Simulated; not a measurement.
# GePd2: one candidate structure, part 2 of 2

Aim: relax GePd2 from this start, cadmium chloride type (R-3m, No. 166), and see where it ends.

DFT PBE, scalar-relativistic, plane waves, PAW. The steps go on from the part before.

## 4. The relaxation

The input, input.yaml:

```yaml
crystal:
  lattice:
    - [2.0653272996, 1.1924172724, 3.4367449351]
    - [-2.0653272996, 1.1924172724, 3.4367449351]
    - [0.0, -2.3848345448, 3.4367449351]
  atoms:
    - { symbol: Ge, position: [0.0, 0.0, 0.0] }
    - { symbol: Pd, position: [0.7511615818, 0.7511615818, 0.7511615818] }
    - { symbol: Pd, position: [0.2488384182, 0.2488384182, 0.2488384182] }
basis:
  ecutwfc: 420
kpoints:
  mp_grid: { grid: [12, 12, 12] }
hamiltonian:
  xc: pbe
scf:
  occupations: { method: gaussian, width: 0.1 }
output:
  forces: true
  stress: true
  eigenvalues: true
  write_density: true
  write_potential: true
  elf: true
  volumetric_format: npy
relax:
  adjacent_minimum: "off"
  f_tol: 0.01
  max_steps: 80
  cell: { stress_tol: 0.05 }
```

On the command line:

```console
> dft run input.yaml --threads 1 --pin off --max-ram 2560MiB --backend cpu --events-out ev --progress --plain --runs-dir out
```

What it wrote:

```text
Warning: RAYON_NUM_THREADS=1 ignored (pool sized by the plan → 1); use --threads N
Engine: dft, aarch64-unknown-linux-gnu
Pseudopotentials: kind: paw
Pseudopotential: Ge, paw, valence charge 14, recommended cutoff 420 eV (normal), Ge.paw
Pseudopotential: Pd, paw, valence charge 18, recommended cutoff 420 eV (normal), Pd.paw
Functional definition: PBE
  parameter kappa = 0.804
  parameter beta = 0.06672455060314922
  exchange = pbe_x(kappa = kappa, mu = beta*pi^2/3)
  correlation = pbe_c(beta = beta)
Crystal: 3 atoms, lattice volume = 50.783 Å³
Basis set: ecut = 420 eV, 959 PW (Γ), exchange–correlation on 60×60×60 points (8 copies of the dense FFT grid, shifted against one another)
Bands: 30, of which v1, the nominal top of the filled ones, is band 25 counted from 1 (24 counted from 0)
Symmetry: 12 space group operations
Space group: R-3m (ITA 166), of the structure as read, at distance tolerance 3.7e-5 Å
k-points: 189 of 1728
Non-local potential: Ge, projectors of the file, l = 0: 2, l = 1: 2, l = 2: 3, l = 3: 1
Non-local potential: Pd, projectors of the file, l = 0: 2, l = 1: 2, l = 2: 2, l = 3: 1
PAW form: soft (Blöchl's): semilocal exchange-correlation on the pseudo side does not see the compensation charge
PAW one-centre angular grid: Ge, 590 points (default); XC on 64 Gauss nodes
PAW one-centre angular grid: Pd, 590 points (default); XC on 64 Gauss nodes
Initial density: superposition of atomic densities (neutral atoms: chi_scale 0, normalization atom), corrected by the library's trained network
Initial wavefunctions: pseudopotential atomic-orbital guess
Functional: x = pbe(κ = 0.804, μ = 0.2195149727645171), c = pbe(β = 0.06672455060314922)
SCF iter   1: F=—  HF=-18242.006394 eV  |F-HF|=—  |Δ(HF+E_count)|=         —  Δρ=4.39e-3  dr2=1.18e-2  ethr=1.77e-3  ⟨swp⟩=5.5  Hψ=22413  notcnv=0
preconditioner: auto → LDOS  [metal: Δε(μ)=0.009 eV  Ē_g=14.676 eV  σ=0.100 eV  W_gap=0.05  n_scr=14 (ndim 8)  ℏωp=30.4 eV  f_vac=0.034  D(μ)=2.01/eV (n_scr^D=14)  β→1.0]
SCF iter   2: F=—  HF=-18242.005174 eV  |F-HF|=—  |Δ(HF+E_count)|=   1.22e-3  Δρ=2.64e-3  dr2=2.72e-3  ethr=2.36e-5  ⟨swp⟩=2.0  Hψ=9271  notcnv=0
SCF iter   3: F=—  HF=-18242.004612 eV  |F-HF|=—  |Δ(HF+E_count)|=   5.62e-4  Δρ=8.77e-4  dr2=3.94e-4  ethr=5.45e-6  ⟨swp⟩=2.0  Hψ=9828  notcnv=0
SCF iter   4: F=—  HF=-18242.004527 eV  |F-HF|=—  |Δ(HF+E_count)|=   8.52e-5  Δρ=2.05e-4  dr2=2.44e-5  ethr=7.89e-7  ⟨swp⟩=2.0  Hψ=8290  notcnv=0
SCF iter   5: F=—  HF=-18242.004517 eV  |F-HF|=—  |Δ(HF+E_count)|=   9.70e-6  Δρ=3.28e-5  dr2=1.84e-7  ethr=4.87e-8  ⟨swp⟩=2.0  Hψ=8718  notcnv=0
SCF iter   6: F=-18242.004517 eV  HF=-18242.004517 eV  |F-HF|=3.92e-9  |Δ(HF+E_count)|=   1.95e-7  Δρ=3.94e-6  dr2=2.94e-9  ethr=2.00e-10  ⟨swp⟩=10.4  Hψ=38326  notcnv=0
SCF 1 converged in 6 iterations: F = -18242.004517 eV  dr2 = 2.94e-9
relax step   1: F+E_penalty+E_count = -18242.00451740 eV  Δ(F+E_penalty+E_count) = +0.000e0 eV  max|allowed force component| = 1.098e-2 eV/Å  Δτ_max = 0.0000 Å  P = -0.262 GPa  Ω = 50.783 Å³  (6 SCF iters, dr2 threshold 1.00e-7 eV, accepted)
Crystal: 3 atoms, lattice volume = 50.661 Å³
Initial density: handed on by an earlier stage of this run
Initial wavefunctions: those handed on with the density
iter 1 solved again at ethr=3.43e-6 eV; its pass at ethr=3.10e-3 eV (dr2=1.71e-3 eV) is discarded
SCF iter   1: F=—  HF=-18242.007236 eV  |F-HF|=—  |Δ(HF+E_count)|=         —  Δρ=1.68e-3  dr2=1.61e-3  ethr=3.43e-6  ⟨swp⟩=1.6  Hψ=27082  notcnv=0
preconditioner: auto → LDOS  [metal: Δε(μ)=0.005 eV  Ē_g=14.692 eV  σ=0.100 eV  W_gap=0.03  n_scr=14 (ndim 8)  ℏωp=30.4 eV  f_vac=0.033  D(μ)=1.98/eV (n_scr^D=14)  β→1.0]
SCF iter   2: F=—  HF=-18242.007330 eV  |F-HF|=—  |Δ(HF+E_count)|=   9.45e-5  Δρ=1.47e-3  dr2=1.74e-3  ethr=3.22e-6  ⟨swp⟩=2.0  Hψ=9882  notcnv=0
SCF iter   3: F=—  HF=-18242.006736 eV  |F-HF|=—  |Δ(HF+E_count)|=   5.94e-4  Δρ=1.32e-4  dr2=5.52e-6  ethr=3.22e-6  ⟨swp⟩=2.0  Hψ=7922  notcnv=0
SCF iter   4: F=—  HF=-18242.006735 eV  |F-HF|=—  |Δ(HF+E_count)|=   1.43e-6  Δρ=3.07e-5  dr2=3.25e-7  ethr=1.10e-8  ⟨swp⟩=2.0  Hψ=9989  notcnv=0
SCF iter   5: F=-18242.006735 eV  HF=-18242.006735 eV  |F-HF|=2.65e-9  |Δ(HF+E_count)|=   2.86e-9  Δρ=7.26e-6  dr2=1.43e-8  ethr=6.00e-10  ⟨swp⟩=9.0  Hψ=37296  notcnv=0
SCF 2 converged in 5 iterations: F = -18242.006735 eV  dr2 = 1.43e-8
relax step   2: F+E_penalty+E_count = -18242.00673479 eV  Δ(F+E_penalty+E_count) = -2.217e-3 eV  max|allowed force component| = 2.920e-2 eV/Å  Δτ_max = 0.0101 Å  P = +0.057 GPa  Ω = 50.661 Å³  energy of the carried Pulay correction = +4.779e-5 eV  (5 SCF iters, dr2 threshold 3.00e-7 eV, accepted)
Crystal: 3 atoms, lattice volume = 50.740 Å³
Basis set: ecut = 420 eV, 965 PW (Γ), exchange–correlation on 60×60×60 points (8 copies of the dense FFT grid, shifted against one another)
iter 1 solved again at ethr=1.09e-6 eV; its pass at ethr=3.10e-3 eV (dr2=5.46e-4 eV) is discarded
SCF iter   1: F=—  HF=-18242.007478 eV  |F-HF|=—  |Δ(HF+E_count)|=         —  Δρ=1.02e-3  dr2=5.66e-4  ethr=1.09e-6  ⟨swp⟩=2.2  Hψ=29757  notcnv=0
preconditioner: auto → LDOS  [metal: Δε(μ)=0.006 eV  Ē_g=14.676 eV  σ=0.100 eV  W_gap=0.04  n_scr=14 (ndim 8)  ℏωp=30.4 eV  f_vac=0.033  D(μ)=1.98/eV (n_scr^D=14)  β→1.0]
SCF iter   2: F=—  HF=-18242.007461 eV  |F-HF|=—  |Δ(HF+E_count)|=   1.76e-5  Δρ=8.22e-4  dr2=4.77e-4  ethr=1.09e-6  ⟨swp⟩=2.0  Hψ=10025  notcnv=0
SCF iter   3: F=—  HF=-18242.007299 eV  |F-HF|=—  |Δ(HF+E_count)|=   1.61e-4  Δρ=1.23e-4  dr2=6.19e-6  ethr=9.54e-7  ⟨swp⟩=2.0  Hψ=7932  notcnv=0
SCF iter   4: F=—  HF=-18242.007294 eV  |F-HF|=—  |Δ(HF+E_count)|=   5.27e-6  Δρ=2.06e-5  dr2=1.57e-7  ethr=6.00e-10  ⟨swp⟩=7.6  Hψ=40978  notcnv=0
SCF iter   5: F=-18242.007294 eV  HF=-18242.007294 eV  |F-HF|=3.13e-10  |Δ(HF+E_count)|=   3.22e-8  Δρ=3.66e-6  dr2=3.95e-9  ethr=3.13e-10  ⟨swp⟩=6.0  Hψ=34847  notcnv=0
SCF 3 converged in 5 iterations: F = -18242.007294 eV  dr2 = 3.95e-9
relax step   3: F+E_penalty+E_count = -18242.00729420 eV  Δ(F+E_penalty+E_count) = -5.594e-4 eV  max|allowed force component| = 1.670e-2 eV/Å  Δτ_max = 0.0009 Å  P = -0.162 GPa  Ω = 50.740 Å³  energy of the carried Pulay correction = +1.656e-5 eV  (5 SCF iters, dr2 threshold 3.00e-7 eV, accepted)
Crystal: 3 atoms, lattice volume = 50.683 Å³
iter 1 solved again at ethr=7.50e-8 eV; its pass at ethr=3.10e-3 eV (dr2=3.75e-5 eV) is discarded
SCF iter   1: F=—  HF=-18242.007401 eV  |F-HF|=—  |Δ(HF+E_count)|=         —  Δρ=2.72e-4  dr2=3.40e-5  ethr=7.50e-8  ⟨swp⟩=2.0  Hψ=24672  notcnv=0
preconditioner: auto → LDOS  [metal: Δε(μ)=0.010 eV  Ē_g=14.685 eV  σ=0.100 eV  W_gap=0.05  n_scr=14 (ndim 8)  ℏωp=30.4 eV  f_vac=0.033  D(μ)=1.99/eV (n_scr^D=14)  β→1.0]
SCF iter   2: F=—  HF=-18242.007391 eV  |F-HF|=—  |Δ(HF+E_count)|=   9.65e-6  Δρ=1.35e-4  dr2=6.24e-6  ethr=6.81e-8  ⟨swp⟩=2.0  Hψ=7818  notcnv=0
SCF iter   3: F=—  HF=-18242.007390 eV  |F-HF|=—  |Δ(HF+E_count)|=   1.27e-6  Δρ=5.15e-5  dr2=1.30e-6  ethr=1.25e-8  ⟨swp⟩=2.0  Hψ=10390  notcnv=0
SCF iter   4: F=-18242.007390 eV  HF=-18242.007390 eV  |F-HF|=7.00e-8  |Δ(HF+E_count)|=   2.90e-7  Δρ=1.31e-5  dr2=7.67e-8  ethr=2.49e-10  ⟨swp⟩=6.9  Hψ=35926  notcnv=0
SCF 4 converged in 4 iterations: F = -18242.007390 eV  dr2 = 7.67e-8
relax step   4: F+E_penalty+E_count = -18242.00738968 eV  Δ(F+E_penalty+E_count) = -9.548e-5 eV  max|allowed force component| = 2.091e-4 eV/Å  Δτ_max = 0.0010 Å  P = -0.009 GPa  Ω = 50.683 Å³  energy of the carried Pulay correction = +3.898e-5 eV  (4 SCF iters, dr2 threshold 1.25e-7 eV, accepted)
Initial wavefunctions: pseudopotential atomic-orbital guess (no wavefunctions were taken with the density)
iter 1 solved again at ethr=1.01e-8 eV; its pass at ethr=3.10e-3 eV (dr2=5.03e-6 eV) is discarded
SCF iter   1: F=—  HF=-18242.007254 eV  |F-HF|=—  |Δ(HF+E_count)|=         —  Δρ=1.58e-4  dr2=3.60e-7  ethr=1.01e-8  ⟨swp⟩=3.8  Hψ=38936  notcnv=0
preconditioner: auto → LDOS  [metal: Δε(μ)=0.010 eV  Ē_g=14.684 eV  σ=0.100 eV  W_gap=0.06  n_scr=14 (ndim 8)  ℏωp=30.4 eV  f_vac=0.033  D(μ)=1.99/eV (n_scr^D=14)  β→1.0]
SCF iter   2: F=—  HF=-18242.007345 eV  |F-HF|=—  |Δ(HF+E_count)|=   9.08e-5  Δρ=9.31e-6  dr2=2.42e-8  ethr=7.19e-10  ⟨swp⟩=2.5  Hψ=9584  notcnv=0
SCF iter   3: F=—  HF=-18242.007345 eV  |F-HF|=—  |Δ(HF+E_count)|=   7.01e-9  Δρ=5.38e-6  dr2=1.24e-8  ethr=4.85e-11  ⟨swp⟩=2.1  Hψ=10234  notcnv=0
SCF iter   4: F=—  HF=-18242.007345 eV  |F-HF|=—  |Δ(HF+E_count)|=   1.29e-9  Δρ=2.33e-6  dr2=1.90e-9  ethr=2.49e-11  ⟨swp⟩=2.6  Hψ=8426  notcnv=0
SCF iter   5: F=—  HF=-18242.007345 eV  |F-HF|=—  |Δ(HF+E_count)|=  4.55e-10  Δρ=5.26e-7  dr2=1.10e-10  ethr=3.80e-12  ⟨swp⟩=2.0  Hψ=8473  notcnv=0
SCF iter   6: F=-18242.007345 eV  HF=-18242.007345 eV  |F-HF|=3.64e-12  |Δ(HF+E_count)|=  2.55e-11  Δρ=6.61e-8  dr2=2.19e-12  ethr=1.00e-12  ⟨swp⟩=6.0  Hψ=25242  notcnv=0
SCF 5 converged in 6 iterations: F = -18242.007345 eV  dr2 = 2.19e-12
relax step   5: F+E_penalty+E_count = -18242.00734492 eV  Δ(F+E_penalty+E_count) = +4.477e-5 eV  max|allowed force component| = 3.492e-4 eV/Å  Δτ_max = 0.0000 Å  P = -0.009 GPa  Ω = 50.683 Å³  stress off target by 1.18e-2 GPa  SCF on the basis re-selected at this cell (its energy is not comparable with the rows above)  (6 SCF iters)
basis re-selected at this cell: Δ(F+E_penalty+E_count) = +4.477e-5 eV, ΔP = +0.001 GPa vs the last step (what re-selecting the basis moved, of the pressure what is left beyond the Pulay correction that the steps carried, after the strain that the cell walked since its last selection, with what the two solves' SCF thresholds leave and, on support functions, any second-order correction that the steps lacked; it is no measure of the basis error at this ecutwfc). This SCF's stress stands 1.18e-2 GPa from its target on what of the cell is left free (relax.cell.stress_tol is 5.00e-2 GPa) and its largest allowed force component is 3.49e-4 eV/Å (relax.f_tol is 1.00e-2 eV/Å): within both
SCF converged after 6 iterations
Free energy (F): -18242.007345 eV
Harris-Foulkes:  -18242.007345 eV  (|F-HF|=3.64e-12)
Internal energy: -18241.997420 eV  (E = F + TS)
E sigma→0 (E₀):  -18242.002382 eV
Entropy (-TS):   -0.009925 eV (-3.308 meV/atom)
Fermi energy:    15.820420 eV
--- Per-component energies (eV) ---
  E_band       = -499.559296
  E_kinetic    = 1140.215211
  E_local      = -6372.902239  (includes V_loc(G=0)·N_el)
  E_nonlocal   = 853.572561
  E_hartree    = 2671.095356
  E_xc         = -413.304788
  E_vxc        = -488.466361  (∫ρ·V_xc dr)
  E_paw        = -9521.914090  (= ΣΔE_a)
  E_vpaw       = -974.170019  (= ΣTr[D̂ρ^β])
  E_aug_tail   = 0.000723  (compensation charges beyond the density's cutoff)
  E_ewald      = -6598.760154
  E_smearing   = -0.009925  (= −TS)
  E_closure    = 0.000000  (closes the sum)
  Σ components = -18242.007345   (vs F -18242.007345, Δ=0.00e0)
--- Forces (eV/Å), atoms counted from 1 ---
  atom   1  Ge     0.00000000     0.00000000     0.00000000
  atom   2  Pd     0.00000000    -0.00000000    -0.00034922
  atom   3  Pd    -0.00000000     0.00000000     0.00034922
  max |Σ_I F_I| component: 2.31e-18 eV/Å
--- Stress (GPa, compression-positive) ---
       -0.011804       0.000000       0.000000
        0.000000      -0.011804      -0.000000
       -0.000000      -0.000000      -0.002204
  P = ⅓ Tr σ = -0.0086 GPa (-0.086 kbar)
--- Band table (eV; the first three rows and the last of 189) ---
  k-point 0: bands = ["-69.0945", "-69.0720", "-34.8733", "-34.8732", "-34.8732", "-34.7845", "-34.7844", "-34.7844", "-9.0344", "-9.0344", "-9.0344", "-9.0106", "-9.0106", "4.7825", "10.2769", "10.2769", "10.2771", "11.0526", "11.0526", "13.6939", "13.6942", "13.6942", "14.6068", "14.6068", "18.4684", "20.3617", "20.3617", "20.3621", "21.1461", "21.1461"]
  k-point 1: bands = ["-69.0941", "-69.0724", "-34.8718", "-34.8718", "-34.8717", "-34.7861", "-34.7860", "-34.7859", "-9.0348", "-9.0345", "-9.0345", "-9.0105", "-9.0105", "4.8522", "10.2675", "10.3165", "10.3167", "11.0966", "11.0966", "13.6320", "13.6545", "13.6547", "14.5046", "14.5046", "18.3490", "19.6457", "20.0702", "20.0708", "21.5415", "21.5429"]
  k-point 2: bands = ["-69.0930", "-69.0735", "-34.8678", "-34.8674", "-34.8674", "-34.7911", "-34.7905", "-34.7905", "-9.0357", "-9.0346", "-9.0346", "-9.0102", "-9.0102", "5.0509", "10.2533", "10.4311", "10.4312", "11.2277", "11.2278", "13.4618", "13.5359", "13.5361", "14.2250", "14.2251", "17.4463", "19.3284", "19.6853", "19.6858", "22.1640", "22.1651"]
  k-point 188: bands = ["-69.0832", "-69.0832", "-34.8327", "-34.8302", "-34.8296", "-34.8296", "-34.8291", "-34.8291", "-9.0395", "-9.0350", "-9.0350", "-9.0089", "-9.0089", "6.0365", "10.5388", "11.1034", "11.1034", "12.3067", "12.3067", "12.7232", "12.7232", "12.7400", "12.7400", "12.7847", "13.5214", "19.0360", "19.0360", "19.7404", "22.8420", "22.8420"]
--- Relaxed structure (4 steps of the walk, 4 accepted, 1 SCFs on fresh bases) ---
  F+E_penalty+E_count = -18242.00734492 eV   max|allowed force component| = 3.492e-4 eV/Å   (the final SCF, on the basis selected at the relaxed cell)
  cell:  # Å, volume = 50.6831 Å³
    - [2.0770402985871304, 1.1991797755069804, 3.391427898908321]
    - [-2.0770402985871304, 1.1991797755069804, 3.391427898908321]
    - [8.366112633998691e-34, -2.3983595510139613, 3.391427898908321]
  atoms:
    - { symbol: Ge, position: [-1.0515785459397746e-19, -1.0515785459397743e-19, -1.0515785459397781e-19] }
    - { symbol: Pd, position: [0.7499973533063828, 0.7499973533063828, 0.749997353306383] }
    - { symbol: Pd, position: [0.25000264669361727, 0.25000264669361727, 0.2500026466936173] }
```

It took 88 s on 1 thread of Arm Neoverse V1, shared host; peak memory 0.5 GiB.

The steps of the relaxation:

| step | energy from step 1 (eV/cell) | largest force component (eV/Å) | pressure (GPa) | volume (Å³) |
| --- | --- | --- | --- | --- |
| 1 | 0.0000 | 0.0110 | -0.26 | 50.78 |
| 2 | -0.0022 | 0.0292 | 0.06 | 50.66 |
| 3 | -0.0028 | 0.0167 | -0.16 | 50.74 |
| 4 | -0.0029 | 0.0002 | -0.01 | 50.68 |
| 5 | -0.0028 | 0.0003 | -0.01 | 50.68 |

Step 1 is the start. Step 5 repeats the geometry before it on a plane-wave basis chosen anew for that cell, so its energy need not be comparable with the rows above.

Lengths and angles in the start's conventional setting:

|  | before | after | change |
| --- | --- | --- | --- |
| a (Å) | 4.131 | 4.154 | +0.6 % |
| b (Å) | 4.131 | 4.154 | +0.6 % |
| c (Å) | 10.310 | 10.174 | -1.3 % |
| volume (Å³/atom) | 16.93 | 16.89 | -0.2 % |
| shortest distance (Å) | 2.539 | 2.544 | +0.2 % |
| space group (0.01 Å) | R-3m | Fm-3m | changed |

The maps below are laid out on this run's own conventional cell (a, b, c = 5.875, 5.875, 5.875 Å).

Density in a lattice plane of the grid's cell (edges 5.87 and 5.87 Å, at 0.250 of the third edge), which holds Pd.

Ten even steps from '0' (0.14 e/Å³) to '9' (13.44 e/Å³):
```
000000000000000000000000
000000000000000000000000
000013431000000013431000
000147874100000147874100
000259995200000259995200
000147874100000147874100
000013431000000013431000
000000000000000000000000
000000000000000000000000
000000000000000000000000
000000000000000000000000
000000000000000000000000
000013431000000013431000
000147874100000147874100
000259995200000259995200
000147874100000147874100
000013431000000013431000
000000000000000000000000
000000000000000000000000
000000000000000000000000
```
Columns run along the first of these edges and rows up along the second, over one cell in 24 and 20 even steps from the bottom left corner. Atoms in the plane (fractional): Pd at (0.25, 0.25), Pd at (0.75, 0.75), Pd at (0.25, 0.75), Pd at (0.75, 0.25).

ELF in the same plane.

Ten even steps from ' ' (0.21) to '@' (0.54):
```
::....              ....::....              ....
....    ..--==--..    ......    ..--==--..    ..
      --##@@@@@@##--          --##@@@@@@##--    
    ..##@@##**%%@@##..      ..##@@##**%%@@##..  
    ::##@@++::++@@##::      ::##@@++::++@@##::  
    ..##@@%%**##@@##..      ..##@@%%**##@@##..  
      --##@@@@@@##--          --##@@@@@@##--    
....    ..--==--..    ......    ..--==--..    ..
::....              ....::....              ....
::::....          ....::::::....          ....::
::....              ....::....              ....
....    ..--==--..    ......    ..--==--..    ..
      --##@@@@@@##--          --##@@@@@@##--    
    ..##@@##**%%@@##..      ..##@@##**%%@@##..  
    ::##@@++::++@@##::      ::##@@++::++@@##::  
    ..##@@%%**##@@##..      ..##@@%%**##@@##..  
      --##@@@@@@##--          --##@@@@@@##--    
....    ..--==--..    ......    ..--==--..    ..
::....              ....::....              ....
::::....          ....::::::....          ....::
```
Columns run along the first of these edges and rows up along the second, over one cell in 24 and 20 even steps from the bottom left corner. Atoms in the plane (fractional): Pd at (0.25, 0.25), Pd at (0.75, 0.75), Pd at (0.25, 0.75), Pd at (0.75, 0.25).

Both are smooth fields of the valence electrons: close to the nuclei they are not physical.

## 5. The same system, input altered

The input, input.yaml:

```yaml
crystal:
  lattice:
    - [1.45392821, 0.83942584, 2.37399953]
    - [-1.45392821, 0.83942584, 2.37399953]
    - [0.0, -1.67885169, 2.37399953]
  atoms:
    - { symbol: Ge, position: [0.0, 0.0, 0.0] }
    - { symbol: Pd, position: [0.7499973533, 0.7499973533, 0.7499973533] }
    - { symbol: Pd, position: [0.2500026467, 0.2500026467, 0.2500026467] }
basis:
  ecutwfc: 420
kpoints:
  mp_grid: { grid: [12, 12, 12] }
hamiltonian:
  xc: pbe
scf:
  occupations: { method: gaussian, width: 0.1 }
  max_iter: 80
output:
  forces: true
  eigenvalues: true
  stress: true
```

On the command line:

```console
> dft run input.yaml --threads 1 --pin off --max-ram 2560MiB --backend cpu --events-out ev --progress --plain --runs-dir out
```

What it wrote, cut to the lines that bear on the results:

```text
Warning: RAYON_NUM_THREADS=1 ignored (pool sized by the plan → 1); use --threads N
[...]
[... 4 set-up lines as earlier in the session ...]
[...]
Crystal: 3 atoms, lattice volume = 17.384 Å³
Basis set: ecut = 420 eV, 331 PW (Γ), exchange–correlation on 40×40×40 points (8 copies of the dense FFT grid, shifted against one another)
Bands: 30, of which v1, the nominal top of the filled ones, is band 25 counted from 1 (24 counted from 0)
[... 1 set-up line as earlier in the session ...]
Space group: R-3m (ITA 166), of the structure as read, at distance tolerance 2.6e-5 Å
k-points: 189 of 1728
[...]
SCF iter   1: F=—  HF=-18173.027140 eV  |F-HF|=—  |Δ(HF+E_count)|=         —  Δρ=3.24e-1  dr2=1.85e1  ethr=1.77e-3  ⟨swp⟩=7.2  Hψ=27449  notcnv=0
[...]
SCF iter   9: F=-18166.376318 eV  HF=-18166.376318 eV  |F-HF|=4.34e-9  |Δ(HF+E_count)|=   8.92e-8  Δρ=5.12e-6  dr2=2.97e-9  ethr=1.66e-10  ⟨swp⟩=5.3  Hψ=20857  notcnv=0
[...]
SCF converged after 9 iterations
Free energy (F): -18166.376318 eV
[...]
E sigma→0 (E₀):  -18166.376020 eV
Entropy (-TS):   -0.000597 eV (-0.199 meV/atom)
Fermi energy:    58.652984 eV
[...]
--- Forces (eV/Å), atoms counted from 1 ---
  atom   1  Ge     0.00000000     0.00000000     0.00000000
  atom   2  Pd    -0.00000000     0.00000000    -0.01423439
  atom   3  Pd    -0.00000000    -0.00000000     0.01423439
[...]
--- Stress (GPa, compression-positive) ---
     1977.024888       0.000000       0.000000
       -0.000000    1977.024888      -0.000000
        0.000000      -0.000000    1977.260866
  P = ⅓ Tr σ = 1977.1035 GPa (19771.035 kbar)
--- Band table (eV; the first three rows and the last of 189) ---
[...]
```

Run time: 9.4 s. Hardware: 1 thread of Arm Neoverse V1, shared host; peak memory 0.35 GiB.

## 6. Can this result be trusted?

The program finished normally. It gives a pressure of 1977 GPa, far from the sound run.

All distances are much too short, so cores begin to overlap. The shortest distance in the input is 1.78 Å, between atoms 1 (Ge) and 3 (Pd).

Fix: restore the intended size.

| run | ending | energy change | pressure (GPa) | gap (eV) | force (eV/Å) | cycles | time |
| --- | --- | --- | --- | --- | --- | --- | --- |
| step 4 | converged | 0 | 0.0 | 0.00 | 0.00 | - | 88 s |
| altered | converged | +25.21 eV/atom | 1977.1 | 0.00 | 0.01 | 9 | 9.4 s |

Changing the structure moves the energy by +25.21 eV/atom, and the pressure goes from 0.0 to 1977.1 GPa.

## 7. Results

The summary covers parts 1 to 2. Changes of volume or cell count from the first structure of part 1.

Formation energies count from the elements, computed with the same settings in runs not shown here.

| quantity | value |
| --- | --- |
| cell (conventional) | a = 5.875 Å, b = 5.875 Å, c = 5.875 Å, α = 90.00°, β = 90.00°, γ = 90.00° |
| space group | Fm-3m (No. 225) |
| volume | 16.89 Å³/atom |
| gap on the mesh | none (metal) |
| formation energy from the elements | -0.440 eV/atom |

**Reading.** The structure ended in another space group than at the start: R-3m to Fm-3m. With -0.44 eV/atom it lies under the elements, which doesn't yet make it stable against other compounds of them.
